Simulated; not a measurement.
# YSbI6: what a guessed cell relaxes into, part 2 of 4

The task: take a trial cell of YSbI6 to zero force and stress.

DFT PBE, scalar-relativistic, plane waves, PAW. The steps go on from the part before.

### Step 3. A loose first relaxation

input.yaml reads:

```yaml
crystal:
  lattice:
    - [3.36569931, -3.99213731, 0.0]
    - [3.36569931, 3.99213731, 0.0]
    - [0.0, 0.0, 12.58841898]
  atoms:
    - { symbol: "Y", position: [0.5, 0.5, 0.0] }
    - { symbol: Sb, position: [0.0, 0.0, 0.0] }
    - { symbol: I, position: [0.5, 0.5, 0.5] }
    - { symbol: I, position: [0.0, 0.0, 0.5] }
    - { symbol: I, position: [0.0, 0.5, 0.16857] }
    - { symbol: I, position: [0.5, 0.0, 0.83143] }
    - { symbol: I, position: [0.0, 0.5, 0.83143] }
    - { symbol: I, position: [0.5, 0.0, 0.16857] }
basis:
  ecutwfc: 420
kpoints:
  mp_grid: { grid: [4, 4, 2] }
hamiltonian:
  xc: pbe
scf:
  occupations: { method: gaussian, width: 0.1 }
  lower_state_search: "off"
output:
  forces: true
  stress: true
  eigenvalues: true
relax:
  adjacent_minimum: "off"
  f_tol: 0.04
  max_steps: 70
  cell: { stress_tol: 0.4 }
```

On the command line:

```sh
$ dft run input.yaml --threads 1 --pin off --max-ram 2560MiB --backend cpu --events-out ev --progress --plain --runs-dir out
```

What it wrote:

```text
Warning: RAYON_NUM_THREADS=1 ignored (pool sized by the plan → 1); use --threads N
Engine: dft, x86_64-unknown-linux-gnu
Pseudopotentials: kind: paw
Pseudopotential: Y, paw, valence charge 11, recommended cutoff 420 eV (normal), Y.paw
Pseudopotential: Sb, paw, valence charge 15, recommended cutoff 420 eV (normal), Sb.paw
Pseudopotential: I, paw, valence charge 17, recommended cutoff 420 eV (normal), I.paw
Functional definition: PBE
  parameter kappa = 0.804
  parameter beta = 0.06672455060314922
  exchange = pbe_x(kappa = kappa, mu = beta*pi^2/3)
  correlation = pbe_c(beta = beta)
Crystal: 8 atoms, lattice volume = 338.284 Å³
Basis set: ecut = 420 eV, 6633 PW (Γ), exchange–correlation on 72×72×180 points (8 copies of the dense FFT grid, shifted against one another)
Bands: 77, of which v1, the nominal top of the filled ones, is band 64 counted from 1 (63 counted from 0)
Symmetry: 8 space group operations
Space group: Cmmm (ITA 65), of the structure as read, at distance tolerance 7.0e-5 Å
k-points: 14 of 32
Non-local potential: Y, projectors of the file, l = 0: 3, l = 1: 2, l = 2: 2, l = 3: 1
Non-local potential: Sb, projectors of the file, l = 0: 2, l = 1: 2, l = 2: 2, l = 3: 2
Non-local potential: I, projectors of the file, l = 0: 2, l = 1: 2, l = 2: 2, l = 3: 2
PAW form: soft (Blöchl's): semilocal exchange-correlation on the pseudo side does not see the compensation charge
PAW one-centre angular grid: Y, 590 points (default); XC on 64 Gauss nodes
PAW one-centre angular grid: Sb, 590 points (default); XC on 64 Gauss nodes
PAW one-centre angular grid: I, 590 points (default); XC on 64 Gauss nodes
Initial density: superposition of atomic densities (neutral atoms: chi_scale 0, normalization atom), corrected by the library's trained network
Initial wavefunctions: pseudopotential atomic-orbital guess
Functional: x = pbe(κ = 0.804, μ = 0.2195149727645171), c = pbe(β = 0.06672455060314922)
SCF iter   1: F=—  HF=-55412.863452 eV  |F-HF|=—  |Δ(HF+E_count)|=         —  Δρ=5.99e-3  dr2=1.52e0  ethr=1.77e-3  ⟨swp⟩=11.2  Hψ=5191  notcnv=0  defer=3
preconditioner: auto → LDOS  [metal: Δε(μ)=0.015 eV  Ē_g=8.080 eV  σ=0.100 eV  W_gap=0.09  n_scr=60 (ndim 8)  ℏωp=14.3 eV  f_vac=0.192  D(μ)=7.09/eV (n_scr^D=50)  β→1.0]
SCF iter   2: F=—  HF=-55412.773810 eV  |F-HF|=—  |Δ(HF+E_count)|=   8.96e-2  Δρ=1.97e-3  dr2=3.22e-2  ethr=1.19e-3  ⟨swp⟩=2.0  Hψ=1326  notcnv=0  defer=58
SCF iter   3: F=—  HF=-55412.770366 eV  |F-HF|=—  |Δ(HF+E_count)|=   3.44e-3  Δρ=7.97e-4  dr2=4.94e-3  ethr=2.52e-5  ⟨swp⟩=2.9  Hψ=1924  notcnv=0  defer=60
SCF iter   4: F=—  HF=-55412.769580 eV  |F-HF|=—  |Δ(HF+E_count)|=   7.86e-4  Δρ=3.01e-4  dr2=4.98e-4  ethr=3.86e-6  ⟨swp⟩=2.0  Hψ=1908  notcnv=0  defer=60
SCF iter   5: F=—  HF=-55412.769503 eV  |F-HF|=—  |Δ(HF+E_count)|=   7.74e-5  Δρ=9.17e-5  dr2=8.87e-5  ethr=3.89e-7  ⟨swp⟩=2.0  Hψ=1904  notcnv=0  defer=60
SCF iter   6: F=—  HF=-55412.769514 eV  |F-HF|=—  |Δ(HF+E_count)|=   1.10e-5  Δρ=3.70e-5  dr2=1.16e-5  ethr=6.93e-8  ⟨swp⟩=2.0  Hψ=1286  notcnv=0  defer=44
SCF iter   7: F=—  HF=-55412.769513 eV  |F-HF|=—  |Δ(HF+E_count)|=   1.01e-6  Δρ=1.56e-5  dr2=1.98e-6  ethr=9.04e-9  ⟨swp⟩=2.0  Hψ=1286  notcnv=0  defer=44
SCF iter   8: F=—  HF=-55412.769512 eV  |F-HF|=—  |Δ(HF+E_count)|=   4.54e-7  Δρ=6.10e-6  dr2=4.00e-7  ethr=1.55e-9  ⟨swp⟩=2.0  Hψ=1310  notcnv=0  defer=43
SCF iter   9: F=-55412.769512 eV  HF=-55412.769512 eV  |F-HF|=1.82e-8  |Δ(HF+E_count)|=   6.92e-8  Δρ=2.10e-6  dr2=2.90e-8  ethr=7.81e-11  ⟨swp⟩=14.1  Hψ=4710  notcnv=0
SCF 1 converged in 9 iterations: F = -55412.769512 eV  dr2 = 2.90e-8
relax step   1: F+E_penalty+E_count = -55412.76951209 eV  Δ(F+E_penalty+E_count) = +0.000e0 eV  max|allowed force component| = 3.726e-1 eV/Å  Δτ_max = 0.0000 Å  P = +0.006 GPa  Ω = 338.284 Å³  (9 SCF iters, dr2 threshold 1.00e-7 eV, accepted)
Crystal: 8 atoms, lattice volume = 345.960 Å³
Basis set: ecut = 420 eV, 6775 PW (Γ), exchange–correlation on 72×72×180 points (8 copies of the dense FFT grid, shifted against one another)
Initial density: handed on by an earlier stage of this run
Initial wavefunctions: those handed on with the density
SCF iter   1: F=—  HF=-55413.517107 eV  |F-HF|=—  |Δ(HF+E_count)|=         —  Δρ=1.55e-2  dr2=9.83e0  ethr=3.10e-3  ⟨swp⟩=9.2  Hψ=4139  notcnv=0  defer=5
preconditioner: auto → LDOS  [insulator: Δε(μ)=0.138 eV  Ē_g=8.366 eV  σ=0.100 eV  W_gap=0.61  n_scr=60 (ndim 8)  ℏωp=14.1 eV  f_vac=0.222  D(μ)=1.96/eV (n_scr^D=2)  ε∞_Penn≈3.8  β→1.0]
SCF iter   2: F=—  HF=-55416.972252 eV  |F-HF|=—  |Δ(HF+E_count)|=    3.46e0  Δρ=4.31e-2  dr2=1.08e2  ethr=3.10e-3  ⟨swp⟩=3.2  Hψ=1738  notcnv=0  defer=73  recentre
SCF iter   3: F=—  HF=-55413.134961 eV  |F-HF|=—  |Δ(HF+E_count)|=    3.84e0  Δρ=7.43e-3  dr2=2.76e0  ethr=3.10e-3  ⟨swp⟩=3.1  Hψ=1657  notcnv=0  defer=10
SCF iter   4: F=—  HF=-55413.030282 eV  |F-HF|=—  |Δ(HF+E_count)|=   1.05e-1  Δρ=3.75e-3  dr2=5.44e-2  ethr=2.16e-3  ⟨swp⟩=1.2  Hψ=1249  notcnv=0  defer=56
SCF iter   5: F=—  HF=-55413.015766 eV  |F-HF|=—  |Δ(HF+E_count)|=   1.45e-2  Δρ=1.36e-3  dr2=1.60e-2  ethr=4.25e-5  ⟨swp⟩=2.0  Hψ=1339  notcnv=0  defer=59
SCF iter   6: F=—  HF=-55413.012875 eV  |F-HF|=—  |Δ(HF+E_count)|=   2.89e-3  Δρ=5.84e-4  dr2=3.02e-3  ethr=1.25e-5  ⟨swp⟩=2.3  Hψ=1605  notcnv=0  defer=59
SCF iter   7: F=—  HF=-55413.012676 eV  |F-HF|=—  |Δ(HF+E_count)|=   1.98e-4  Δρ=2.20e-4  dr2=2.82e-4  ethr=2.36e-6  ⟨swp⟩=1.6  Hψ=1070  notcnv=0  defer=59
SCF iter   8: F=—  HF=-55413.012639 eV  |F-HF|=—  |Δ(HF+E_count)|=   3.78e-5  Δρ=8.05e-5  dr2=4.01e-5  ethr=2.20e-7  ⟨swp⟩=2.9  Hψ=2076  notcnv=0  defer=59
SCF iter   9: F=—  HF=-55413.012635 eV  |F-HF|=—  |Δ(HF+E_count)|=   4.17e-6  Δρ=3.03e-5  dr2=6.67e-6  ethr=3.13e-8  ⟨swp⟩=2.0  Hψ=1307  notcnv=0  defer=59
SCF iter  10: F=—  HF=-55413.012633 eV  |F-HF|=—  |Δ(HF+E_count)|=   1.18e-6  Δρ=1.11e-5  dr2=1.52e-6  ethr=5.21e-9  ⟨swp⟩=2.0  Hψ=1320  notcnv=0  defer=59
SCF iter  11: F=-55413.012633 eV  HF=-55413.012633 eV  |F-HF|=1.44e-7  |Δ(HF+E_count)|=   1.45e-7  Δρ=6.41e-6  dr2=1.97e-7  ethr=6.25e-10  ⟨swp⟩=15.3  Hψ=5121  notcnv=0
SCF 2 converged in 11 iterations: F = -55413.012633 eV  dr2 = 1.97e-7
relax step   2: F+E_penalty+E_count = -55413.01263308 eV  Δ(F+E_penalty+E_count) = -2.431e-1 eV  max|allowed force component| = 1.893e-1 eV/Å  Δτ_max = 0.1617 Å  P = +0.556 GPa  Ω = 345.960 Å³  energy of the carried Pulay correction = -7.124e-4 eV  (11 SCF iters, dr2 threshold 8.00e-7 eV, accepted)
Crystal: 8 atoms, lattice volume = 342.846 Å³
Basis set: ecut = 420 eV, 6671 PW (Γ), exchange–correlation on 72×72×180 points (8 copies of the dense FFT grid, shifted against one another)
iter 1 solved again at ethr=5.06e-5 eV; its pass at ethr=3.10e-3 eV (dr2=6.48e-2 eV) is discarded
SCF iter   1: F=—  HF=-55413.085253 eV  |F-HF|=—  |Δ(HF+E_count)|=         —  Δρ=2.96e-3  dr2=6.33e-2  ethr=5.06e-5  ⟨swp⟩=2.1  Hψ=5798  notcnv=0
preconditioner: auto → LDOS  [metal: Δε(μ)=0.042 eV  Ē_g=8.169 eV  σ=0.100 eV  W_gap=0.23  n_scr=60 (ndim 8)  ℏωp=14.2 eV  f_vac=0.199  D(μ)=9.81/eV (n_scr^D=60)  β→1.0]
SCF iter   2: F=—  HF=-55413.083450 eV  |F-HF|=—  |Δ(HF+E_count)|=   1.80e-3  Δρ=2.66e-3  dr2=3.83e-2  ethr=4.95e-5  ⟨swp⟩=2.0  Hψ=2087  notcnv=0
SCF iter   3: F=—  HF=-55413.076418 eV  |F-HF|=—  |Δ(HF+E_count)|=   7.03e-3  Δρ=4.01e-4  dr2=7.55e-4  ethr=2.99e-5  ⟨swp⟩=2.1  Hψ=1862  notcnv=0
SCF iter   4: F=—  HF=-55413.076316 eV  |F-HF|=—  |Δ(HF+E_count)|=   1.02e-4  Δρ=2.41e-4  dr2=5.52e-4  ethr=5.89e-7  ⟨swp⟩=2.0  Hψ=1971  notcnv=0
SCF iter   5: F=—  HF=-55413.076272 eV  |F-HF|=—  |Δ(HF+E_count)|=   4.36e-5  Δρ=1.41e-4  dr2=1.82e-4  ethr=4.31e-7  ⟨swp⟩=1.1  Hψ=1079  notcnv=0
SCF iter   6: F=—  HF=-55413.076260 eV  |F-HF|=—  |Δ(HF+E_count)|=   1.25e-5  Δρ=3.92e-5  dr2=2.15e-5  ethr=1.42e-7  ⟨swp⟩=1.9  Hψ=1150  notcnv=0
SCF iter   7: F=—  HF=-55413.076260 eV  |F-HF|=—  |Δ(HF+E_count)|=   1.24e-7  Δρ=1.03e-5  dr2=8.39e-7  ethr=1.68e-8  ⟨swp⟩=2.0  Hψ=1289  notcnv=0
SCF iter   8: F=-55413.076259 eV  HF=-55413.076260 eV  |F-HF|=4.37e-7  |Δ(HF+E_count)|=  1.02e-10  Δρ=5.79e-6  dr2=4.83e-7  ethr=6.25e-10  ⟨swp⟩=8.1  Hψ=4373  notcnv=0
SCF 3 converged in 8 iterations: F = -55413.076259 eV  dr2 = 4.83e-7
relax step   3: F+E_penalty+E_count = -55413.07625922 eV  Δ(F+E_penalty+E_count) = -6.363e-2 eV  max|allowed force component| = 4.270e-2 eV/Å  Δτ_max = 0.0659 Å  P = -0.084 GPa  Ω = 342.846 Å³  energy of the carried Pulay correction = -4.253e-4 eV  (8 SCF iters, dr2 threshold 8.00e-7 eV, accepted)
[... 14 lines left out ...]
relax step   4: F+E_penalty+E_count = -55413.15866274 eV  Δ(F+E_penalty+E_count) = -8.240e-2 eV  max|allowed force component| = 9.038e-3 eV/Å  Δτ_max = 0.1158 Å  P = -0.440 GPa  Ω = 327.118 Å³  energy of the carried Pulay correction = +1.066e-3 eV  (9 SCF iters, dr2 threshold 5.08e-7 eV, accepted)
[... 14 lines left out ...]
relax step   5: F+E_penalty+E_count = -55413.22893583 eV  Δ(F+E_penalty+E_count) = -7.027e-2 eV  max|allowed force component| = 1.768e-2 eV/Å  Δτ_max = 0.1229 Å  P = -0.234 GPa  Ω = 306.945 Å³  energy of the carried Pulay correction = +3.085e-3 eV  (9 SCF iters, dr2 threshold 8.00e-7 eV, accepted)
[... 17 lines left out ...]
relax step   6: F+E_penalty+E_count = -55413.24855799 eV  Δ(F+E_penalty+E_count) = -1.962e-2 eV  max|allowed force component| = 2.263e-2 eV/Å  Δτ_max = 0.1223 Å  P = +0.373 GPa  Ω = 287.566 Å³  energy of the carried Pulay correction = +5.148e-3 eV  (12 SCF iters, accepted)
[... 13 lines left out ...]
relax step   7: F+E_penalty+E_count = -55413.25258640 eV  Δ(F+E_penalty+E_count) = -4.028e-3 eV  max|allowed force component| = 9.248e-3 eV/Å  Δτ_max = 0.0113 Å  P = +0.040 GPa  Ω = 291.347 Å³  energy of the carried Pulay correction = +4.735e-3 eV  (8 SCF iters, dr2 threshold 5.66e-7 eV, accepted)
Basis set: ecut = 420 eV, 5715 PW (Γ), exchange–correlation on 72×72×144 points (8 copies of the dense FFT grid, shifted against one another)
Initial wavefunctions: pseudopotential atomic-orbital guess (no wavefunctions were taken with the density)
iter 1 solved again at ethr=1.28e-6 eV; its pass at ethr=3.10e-3 eV (dr2=1.64e-3 eV) is discarded
SCF iter   1: F=—  HF=-55413.227273 eV  |F-HF|=—  |Δ(HF+E_count)|=         —  Δρ=8.38e-4  dr2=5.46e-5  ethr=1.28e-6  ⟨swp⟩=3.1  Hψ=7484  notcnv=0
preconditioner: auto → LDOS  [metal: Δε(μ)=0.032 eV  Ē_g=8.237 eV  σ=0.100 eV  W_gap=0.18  n_scr=58 (ndim 8)  ℏωp=15.4 eV  f_vac=0.026  D(μ)=8.76/eV (n_scr^D=54)  β→1.0]
SCF iter   2: F=—  HF=-55413.250961 eV  |F-HF|=—  |Δ(HF+E_count)|=   2.37e-2  Δρ=3.36e-5  dr2=7.21e-6  ethr=4.27e-8  ⟨swp⟩=2.8  Hψ=1766  notcnv=0
SCF iter   3: F=—  HF=-55413.251052 eV  |F-HF|=—  |Δ(HF+E_count)|=   9.03e-5  Δρ=1.72e-5  dr2=7.10e-7  ethr=5.63e-9  ⟨swp⟩=2.0  Hψ=1976  notcnv=0
SCF iter   4: F=—  HF=-55413.251052 eV  |F-HF|=—  |Δ(HF+E_count)|=   4.85e-7  Δρ=6.88e-6  dr2=2.01e-7  ethr=5.54e-10  ⟨swp⟩=2.0  Hψ=1980  notcnv=0
SCF iter   5: F=—  HF=-55413.251052 eV  |F-HF|=—  |Δ(HF+E_count)|=   8.91e-9  Δρ=2.94e-6  dr2=6.73e-8  ethr=1.57e-10  ⟨swp⟩=2.1  Hψ=1969  notcnv=0
SCF iter   6: F=—  HF=-55413.251052 eV  |F-HF|=—  |Δ(HF+E_count)|=   7.66e-9  Δρ=1.17e-6  dr2=7.63e-9  ethr=5.26e-11  ⟨swp⟩=3.0  Hψ=2119  notcnv=0
SCF iter   7: F=-55413.251052 eV  HF=-55413.251052 eV  |F-HF|=9.75e-10  |Δ(HF+E_count)|=  2.69e-10  Δρ=4.15e-7  dr2=1.28e-9  ethr=4.00e-12  ⟨swp⟩=7.7  Hψ=4227  notcnv=0
SCF 8 converged in 7 iterations: F = -55413.251052 eV  dr2 = 1.28e-9
relax step   8: F+E_penalty+E_count = -55413.25105229 eV  Δ(F+E_penalty+E_count) = +1.534e-3 eV  max|allowed force component| = 9.160e-3 eV/Å  Δτ_max = 0.0000 Å  P = +0.045 GPa  Ω = 291.347 Å³  stress off target by 7.47e-2 GPa  SCF on the basis re-selected at this cell (its energy is not comparable with the rows above)  (7 SCF iters)
basis re-selected at this cell: Δ(F+E_penalty+E_count) = +1.534e-3 eV, ΔP = +0.005 GPa vs the last step (what re-selecting the basis moved, of the pressure what is left beyond the Pulay correction that the steps carried, after the strain that the cell walked since its last selection, with what the two solves' SCF thresholds leave and, on support functions, any second-order correction that the steps lacked; it is no measure of the basis error at this ecutwfc). The dense FFT grid was sized anew with the basis: this SCF ran on 36×36×72 points, the steps before it on 36×36×90, so part of this shift can come from that change (see relax.cell in the input reference). This SCF's stress stands 7.47e-2 GPa from its target on what of the cell is left free (relax.cell.stress_tol is 4.00e-1 GPa) and its largest allowed force component is 9.16e-3 eV/Å (relax.f_tol is 4.00e-2 eV/Å): within both
SCF converged after 7 iterations
Free energy (F): -55413.251052 eV
Harris-Foulkes:  -55413.251052 eV  (|F-HF|=9.75e-10)
Internal energy: -55413.207295 eV  (E = F + TS)
E sigma→0 (E₀):  -55413.229174 eV
Entropy (-TS):   -0.043757 eV (-5.470 meV/atom)
Fermi energy:    7.650963 eV
--- Per-component energies (eV) ---
  E_band       = -2541.288737
  E_kinetic    = 1639.511012
  E_local      = -14182.116946  (includes V_loc(G=0)·N_el)
  E_nonlocal   = -139.395464
  E_hartree    = 7118.381183
  E_xc         = -1078.376241
  E_vxc        = -1064.253281  (∫ρ·V_xc dr)
  E_paw        = -36289.516519  (= ΣΔE_a)
  E_vpaw       = -3031.797692  (= ΣTr[D̂ρ^β])
  E_aug_tail   = -0.000063  (compensation charges beyond the density's cutoff)
  E_ewald      = -12481.694258
  E_smearing   = -0.043757  (= −TS)
  E_closure    = 0.000000  (closes the sum)
  Σ components = -55413.251052   (vs F -55413.251052, Δ=0.00e0)
--- Forces (eV/Å), atoms counted from 1 ---
  atom   1  Y      0.00000000     0.00000000     0.00000000
  atom   2  Sb    -0.00000000    -0.00000000     0.00000000
  atom   3  I      0.00000000     0.00000000     0.00000000
  atom   4  I     -0.00000000     0.00000000     0.00000000
  atom   5  I      0.00000000     0.00000000     0.00915993
  atom   6  I     -0.00000000     0.00000000    -0.00915993
  atom   7  I     -0.00000000    -0.00000000    -0.00915993
  atom   8  I      0.00000000    -0.00000000     0.00915993
  max |Σ_I F_I| component: 3.47e-18 eV/Å
--- Stress (GPa, compression-positive) ---
        0.074661       0.000000      -0.000000
        0.000000       0.060470      -0.000000
       -0.000000      -0.000000      -0.000693
  P = ⅓ Tr σ = 0.0448 GPa (0.448 kbar)
--- Band table (eV; the first three rows and the last of 14) ---
  k-point 0: bands = ["-38.0692", "-38.0690", "-38.0677", "-38.0675", "-38.0668", "-38.0666", "-38.0632", "-38.0632", "-38.0565", "-38.0563", "-38.0562", "-38.0560", "-38.0465", "-38.0460", "-38.0457", "-38.0454", "-38.0454", "-38.0451", "-38.0445", "-38.0434", "-36.6790", "-36.6386", "-36.6381", "-36.5726", "-36.5408", "-36.5257", "-36.4953", "-36.4946", "-36.4211", "-36.3868", "-36.3695", "-22.6205", "-22.6128", "-22.5664", "-22.5429", "-22.5398", "-16.6479", "-16.6136", "-16.5763", "-6.5935", "-5.9945", "-5.2971", "-5.0266", "-4.2353", "-3.3392", "-1.7729", "2.3017", "2.4424", "2.9895", "3.1623", "3.8038", "3.8066", "3.9071", "4.9951", "5.1682", "5.4757", "5.4997", "5.5859", "5.7066", "5.8312", "6.0225", "6.7578", "7.5177", "7.6191", "7.8370", "7.9066", "8.0095", "8.1086", "8.3286", "10.1503", "10.1888", "10.2101", "10.2310", "11.6046", "12.5748", "12.7878", "12.9267"]
  k-point 1: bands = ["-38.0692", "-38.0690", "-38.0677", "-38.0675", "-38.0668", "-38.0666", "-38.0633", "-38.0632", "-38.0565", "-38.0563", "-38.0562", "-38.0560", "-38.0465", "-38.0460", "-38.0457", "-38.0454", "-38.0454", "-38.0451", "-38.0445", "-38.0434", "-36.6790", "-36.6386", "-36.6381", "-36.5726", "-36.5408", "-36.5257", "-36.4953", "-36.4946", "-36.4211", "-36.3868", "-36.3695", "-22.6205", "-22.6128", "-22.5664", "-22.5429", "-22.5398", "-16.6479", "-16.6136", "-16.5763", "-6.5836", "-6.0148", "-5.2966", "-5.0272", "-4.2120", "-3.3389", "-1.7948", "2.3133", "2.4562", "2.9634", "3.1287", "3.5180", "3.8198", "4.3184", "5.0413", "5.3198", "5.3953", "5.4219", "5.6394", "5.6644", "5.8285", "6.2181", "6.7299", "6.9458", "7.6927", "7.8264", "7.8804", "7.9085", "7.9631", "8.4423", "10.2668", "10.3063", "10.3101", "10.6287", "11.1773", "12.7236", "13.0060", "13.1653"]
  k-point 2: bands = ["-38.0687", "-38.0685", "-38.0672", "-38.0670", "-38.0670", "-38.0669", "-38.0640", "-38.0639", "-38.0565", "-38.0563", "-38.0562", "-38.0561", "-38.0462", "-38.0460", "-38.0456", "-38.0456", "-38.0452", "-38.0451", "-38.0448", "-38.0437", "-36.6789", "-36.6386", "-36.6381", "-36.5726", "-36.5408", "-36.5257", "-36.4953", "-36.4946", "-36.4211", "-36.3868", "-36.3695", "-22.6205", "-22.6129", "-22.5664", "-22.5428", "-22.5399", "-16.6467", "-16.6162", "-16.5784", "-6.3994", "-5.8717", "-5.4646", "-5.1886", "-4.1149", "-3.4806", "-1.9291", "2.4176", "2.5409", "3.1486", "3.3308", "3.5057", "4.1129", "4.2272", "4.5879", "4.6628", "5.1229", "5.1568", "5.4233", "5.5991", "5.8087", "6.7171", "6.7371", "7.1807", "7.3236", "7.6260", "7.8343", "7.8933", "8.9358", "9.1343", "9.9390", "10.1187", "10.2052", "10.6899", "12.6960", "12.8300", "13.1907", "13.2688"]
  k-point 13: bands = ["-38.0679", "-38.0678", "-38.0676", "-38.0675", "-38.0662", "-38.0661", "-38.0652", "-38.0652", "-38.0568", "-38.0565", "-38.0560", "-38.0557", "-38.0466", "-38.0460", "-38.0459", "-38.0452", "-38.0450", "-38.0449", "-38.0448", "-38.0437", "-36.6785", "-36.6386", "-36.6381", "-36.5726", "-36.5408", "-36.5258", "-36.4953", "-36.4946", "-36.4211", "-36.3868", "-36.3695", "-22.6204", "-22.6131", "-22.5666", "-22.5423", "-22.5399", "-16.6434", "-16.6233", "-16.5855", "-5.8155", "-5.7074", "-5.5777", "-5.4702", "-3.8601", "-3.7080", "-2.7279", "1.9956", "1.9967", "2.8788", "2.8856", "2.9907", "4.1420", "4.2275", "4.2434", "5.3836", "5.6764", "5.7330", "6.1148", "6.1750", "6.3060", "6.4517", "6.5887", "7.9436", "8.0269", "8.1110", "8.2832", "8.3267", "8.8336", "8.9357", "9.5183", "9.5197", "10.0155", "11.1901", "13.1440", "13.2227", "13.2815", "13.4097"]
--- Relaxed structure (7 steps of the walk, 7 accepted, 1 SCFs on fresh bases) ---
  F+E_penalty+E_count = -55413.25105229 eV   max|allowed force component| = 9.160e-3 eV/Å   (the final SCF, on the basis selected at the relaxed cell)
  cell:  # Å, volume = 291.3466 Å³
    - [3.7081956142330217, -3.8210498997812454, 1.5233964904543644e-17]
    - [3.7081956142330217, 3.8210498997812454, 1.523396490454362e-17]
    - [5.697821322755391e-17, -3.5316993654540587e-32, 10.280982967829173]
  atoms:
    - { symbol: Y, position: [0.49999999999999994, 0.49999999999999994, -2.756062502738221e-19] }
    - { symbol: Sb, position: [3.295525792384688e-34, 3.1777448385204246e-34, -2.756062502738222e-19] }
    - { symbol: I, position: [0.49999999999999994, 0.49999999999999994, 0.49999999999999994] }
    - { symbol: I, position: [0.0, 0.0, 0.49999999999999994] }
    - { symbol: I, position: [2.6305577401579665e-17, 0.4999999999999999, 0.18873449037475074] }
    - { symbol: I, position: [0.4999999999999999, 2.1522832794003475e-17, 0.8112655096252492] }
    - { symbol: I, position: [2.1522832794003465e-17, 0.4999999999999999, 0.8112655096252492] }
    - { symbol: I, position: [0.4999999999999999, 2.6305577401579665e-17, 0.1887344903747508] }
```

Wall time 6.8 min (1 thread of Intel Xeon at 2.50GHz (Skylake/Cascade Lake), shared host); peak memory 0.73 GiB.

Relaxation path:

| step | energy from step 1 (eV/cell) | largest force component (eV/Å) | pressure (GPa) | volume (Å³) |
| --- | --- | --- | --- | --- |
| 1 | 0.0000 | 0.3726 | 0.01 | 338.28 |
| 2 | -0.2431 | 0.1893 | 0.56 | 345.96 |
| 3 | -0.3067 | 0.0427 | -0.08 | 342.85 |
| 4 | -0.3892 | 0.0090 | -0.44 | 327.12 |
| 5 | -0.4594 | 0.0177 | -0.23 | 306.94 |
| 6 | -0.4790 | 0.0226 | 0.37 | 287.57 |
| 7 | -0.4831 | 0.0092 | 0.04 | 291.35 |
| 8 | -0.4815 | 0.0092 | 0.04 | 291.35 |

Step 1 is the start. Step 8 repeats the geometry before it on a plane-wave basis chosen anew for that cell, so its energy need not be comparable with the rows above.

Lengths and angles in the start's conventional setting:

|  | before | after | change |
| --- | --- | --- | --- |
| a (Å) | 6.731 | 7.416 | +10.2 % |
| b (Å) | 7.984 | 7.642 | -4.3 % |
| c (Å) | 12.588 | 10.281 | -18.3 % |
| volume (Å³/atom) | 42.29 | 36.42 | -13.9 % |
| shortest distance (Å) | 3.364 | 3.294 | -2.1 % |
| space group (0.01 Å) | Cmmm | Cmmm | same |

The run keeps the 8 symmetry operations of the start, so it could not have lowered the symmetry.

(Continued in part 3 of 4.)
